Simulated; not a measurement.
# HgPt3: the cost of one run

Computed with an electronic-structure code (DFT PBE, scalar-relativistic, plane waves, PAW, unless a step's input says otherwise).

**1. Starting point**

It takes space group Pm-3m (No. 221, cubic). The conventional cell has a = 4.073 Å, b = 4.073 Å, c = 4.073 Å, α = 90.00°, β = 90.00°, γ = 90.00°. Hg (site symmetry m-3m) has 12 Pt at 2.88 Å as nearest neighbours. Pt (site symmetry 4/mmm) is surrounded by 4 Hg at 2.88 Å and 8 Pt at 2.88 Å.

Structure file:

```cif
data_structure
_symmetry_space_group_name_H-M 'P 1'
_symmetry_Int_Tables_number 1
_cell_length_a 4.0726
_cell_length_b 4.0726
_cell_length_c 4.0726
_cell_angle_alpha 90.000
_cell_angle_beta 90.000
_cell_angle_gamma 90.000
_cell_volume 67.55
loop_
_atom_site_label
_atom_site_type_symbol
_atom_site_fract_x
_atom_site_fract_y
_atom_site_fract_z
_atom_site_occupancy
Hg1 Hg 0.00000 0.00000 0.00000 1
Pt1 Pt 0.00000 0.50000 0.50000 1
Pt2 Pt 0.50000 0.50000 0.00000 1
Pt3 Pt 0.50000 0.00000 0.50000 1
```

The structure comes from the Materials Project (structure only).

**2. Another functional, on a distorted cell: PBEsol**

Against the listed cell: strain xx, yy, zz, yz, xz, xy = +2.8, +2.8, +2.8, +0.0, +0.0, +0.0 %.

File input.yaml:

```yaml
crystal:
  lattice:
    - [4.1860725259, 0.0, 0.0]
    - [0.0, 4.1860725259, 0.0]
    - [0.0, 0.0, 4.1860725259]
  atoms:
    - { symbol: Hg, position: [0.0, 0.0, 0.0] }
    - { symbol: Pt, position: [0.0, 0.5, 0.5] }
    - { symbol: Pt, position: [0.5, 0.5, 0.0] }
    - { symbol: Pt, position: [0.5, 0.0, 0.5] }
basis:
  ecutwfc: 420
kpoints:
  mp_grid: { grid: [10, 10, 10] }
hamiltonian:
  xc: pbesol
scf:
  occupations: { method: gaussian, width: 0.1 }
output:
  forces: true
  stress: true
  eigenvalues: true
  populations: true
```

Command:

```bash
$ dft run input.yaml --threads 1 --pin off --max-ram 1331MiB --backend cpu --events-out ev --progress --plain --runs-dir out
```

**Question.** How long does this run take on 1 thread of an Arm CPU, shared host, and how much memory does it need?

About 12 s, with a peak of 0.41 GiB.
